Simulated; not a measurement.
# ZnIr: a listed cell, distorted in several ways

A set of self-consistent runs on ZnIr under moves of single atoms, random distortions, further strains and shifts, distortions that keep the symmetry, other functionals, to map its energy surface near the listed cell.

Method: DFT PBEsol, scalar-relativistic, plane waves, PAW.

## (1) The system as given

It takes space group P-6m2 (No. 187, hexagonal). The conventional cell has a = 2.777 Å, b = 2.777 Å, c = 4.164 Å, α = 90.00°, β = 90.00°, γ = 120.00°. Zn (site symmetry -6m2) is surrounded by 6 Ir at 2.63 Å and 6 Zn at 2.78 Å. Ir (site symmetry -6m2) is surrounded by 6 Zn at 2.63 Å and 6 Ir at 2.78 Å.

As a file:

```xyz
2
Lattice="2.7772 0.0000 0.0000 -1.3886 2.4051 0.0000 0.0000 0.0000 4.1639" Properties=species:S:1:pos:R:3 pbc="T T T"
Zn    1.3886    0.8017    2.0819
Ir    0.0000    0.0000    0.0000
```

The structure comes from the Materials Project (structure only).

## (2) Another functional, on a distorted cell: r2SCAN

Against the listed cell: strain xx, yy, zz, yz, xz, xy = +1.3, +1.3, +1.3, +0.0, +0.0, +0.0 %.

input.yaml

```yaml
crystal:
  lattice:
    - [2.8145043462, 0.0, 0.0]
    - [-1.4072521731, 2.4374322629, 0.0]
    - [0.0, 0.0, 4.2198243762]
  atoms:
    - { symbol: Zn, position: [0.66666667, 0.33333333, 0.5] }
    - { symbol: Ir, position: [0.0, 0.0, 0.0] }
basis:
  ecutwfc: 500
kpoints:
  mp_grid: { grid: [18, 18, 10] }
hamiltonian:
  xc: r2scan
scf:
  occupations: { method: gaussian, width: 0.1 }
output:
  forces: true
  stress: true
  eigenvalues: true
  populations: true
```

Started as:

```sh
$ dft run input.yaml --threads 1 --pin off --max-ram 1331MiB --backend cpu --events-out ev --progress --plain --runs-dir out
```

## (3) A distortion that keeps the symmetry

input.yaml

```yaml
crystal:
  lattice:
    - [2.6142419642, 0.0, 0.0]
    - [-1.3071209821, 2.2639999526, 0.0]
    - [0.0, 0.0, 4.2943158687]
  atoms:
    - { symbol: Zn, position: [0.66666667, 0.33333333, 0.5] }
    - { symbol: Ir, position: [0.0, 0.0, 0.0] }
basis:
  ecutwfc: 420
kpoints:
  mp_grid: { grid: [18, 18, 10] }
hamiltonian:
  xc: pbesol
scf:
  occupations: { method: gaussian, width: 0.1 }
output:
  forces: true
  stress: true
  eigenvalues: true
```

## (4) A single atom displaced

input.yaml

```yaml
crystal:
  lattice:
    - [2.7771790596, 0.0, 0.0]
    - [-1.3885895298, 2.4051076165, 0.0]
    - [0.0, 0.0, 4.16386207]
  atoms:
    - { symbol: Zn, position: [0.801695774, 0.33333333, 0.5] }
    - { symbol: Ir, position: [0.0, 0.0, 0.0] }
basis:
  ecutwfc: 420
kpoints:
  mp_grid: { grid: [15, 15, 10] }
hamiltonian:
  xc: pbesol
scf:
  occupations: { method: gaussian, width: 0.1 }
output:
  forces: true
  stress: true
  eigenvalues: true
  write_density: true
  write_potential: true
  elf: true
  volumetric_format: npy
```

## (5) Random moves and strain, cell strained

input.yaml

```yaml
crystal:
  lattice:
    - [2.7637097412, 0.0062486529, 0.0103033343]
    - [-1.3764433784, 2.4115315673, -0.0067871403]
    - [0.0154479283, -0.0028314262, 4.1546599348]
  atoms:
    - { symbol: Zn, position: [0.6535412483, 0.3249927469, 0.4878045912] }
    - { symbol: Ir, position: [0.0131254217, 0.0083405831, 0.0121954088] }
basis:
  ecutwfc: 420
kpoints:
  mp_grid: { grid: [16, 16, 10] }
hamiltonian:
  xc: pbesol
scf:
  occupations: { method: gaussian, width: 0.1 }
output:
  forces: true
  stress: true
  eigenvalues: true
```

## (6) A change within the space group

input.yaml

```yaml
crystal:
  lattice:
    - [2.7672645304, 0.0, 0.0]
    - [-1.3836322652, 2.3965213823, 0.0]
    - [0.0, 0.0, 4.0240812203]
  atoms:
    - { symbol: Zn, position: [0.66666667, 0.33333333, 0.5] }
    - { symbol: Ir, position: [0.0, 0.0, 0.0] }
basis:
  ecutwfc: 420
kpoints:
  mp_grid: { grid: [18, 18, 10] }
hamiltonian:
  xc: pbesol
scf:
  occupations: { method: gaussian, width: 0.1 }
output:
  forces: true
  stress: true
  eigenvalues: true
  populations: true
```

## (7) A change within the space group

input.yaml, as its differences from that of step 6:

```diff
@@ -2,5 +2,5 @@
   lattice:
-    - [2.7672645304, 0.0, 0.0]
-    - [-1.3836322652, 2.3965213823, 0.0]
-    - [0.0, 0.0, 4.0240812203]
+    - [2.7048057733, 0.0, 0.0]
+    - [-1.3524028867, 2.342430512, 0.0]
+    - [0.0, 0.0, 3.9304359624]
   atoms:
```

Before running it: what results should come out? Wanted: for each run, case; energy; pressure; largest force.

As calculated:

```
step                                             case  energy (meV/atom)  pressure (GPa)  largest force (eV/Å)  gap on the mesh (eV)
   2  another functional, on a distorted cell: r2SCAN                n/a            -9.4                  0.00                  0.00
   3             a distortion that keeps the symmetry               +0.0            23.0                  0.00                  0.00
   4                          a single atom displaced             -23.3*            -0.2                  1.03                  0.00
   5           random moves and strain, cell strained             -87.0*            -1.5                  1.18                  0.00
   6                  a change within the space group             -104.0             6.6                  0.00                  0.00
   7                  a change within the space group               -9.5            28.6                  0.00                  0.00
```

Energies are counted from step 3, with the smearing taken to zero; a star marks another k mesh, which can shift energies by itself, so starred rows don't rank against the others. Other atoms or functionals have another zero of energy (n/a). A gap of 0.00 means none on the mesh at this level.

**Reading.** Among the distorted cells of the listed formula and level the largest force, 1.18 eV/Å, comes in step 5, shared by 2 atoms. The distorted cells of the listed formula and level show no gap on the mesh. The runs treat Ir without spin-orbit coupling.

Wall time of the runs with 2 atoms in the input: PBEsol single point (5 runs), 17 s to 1.9 min each; r2SCAN single point, 53 s. They ran on one thread (processor not recorded). This isn't a like-for-like benchmark. The program was a development build.
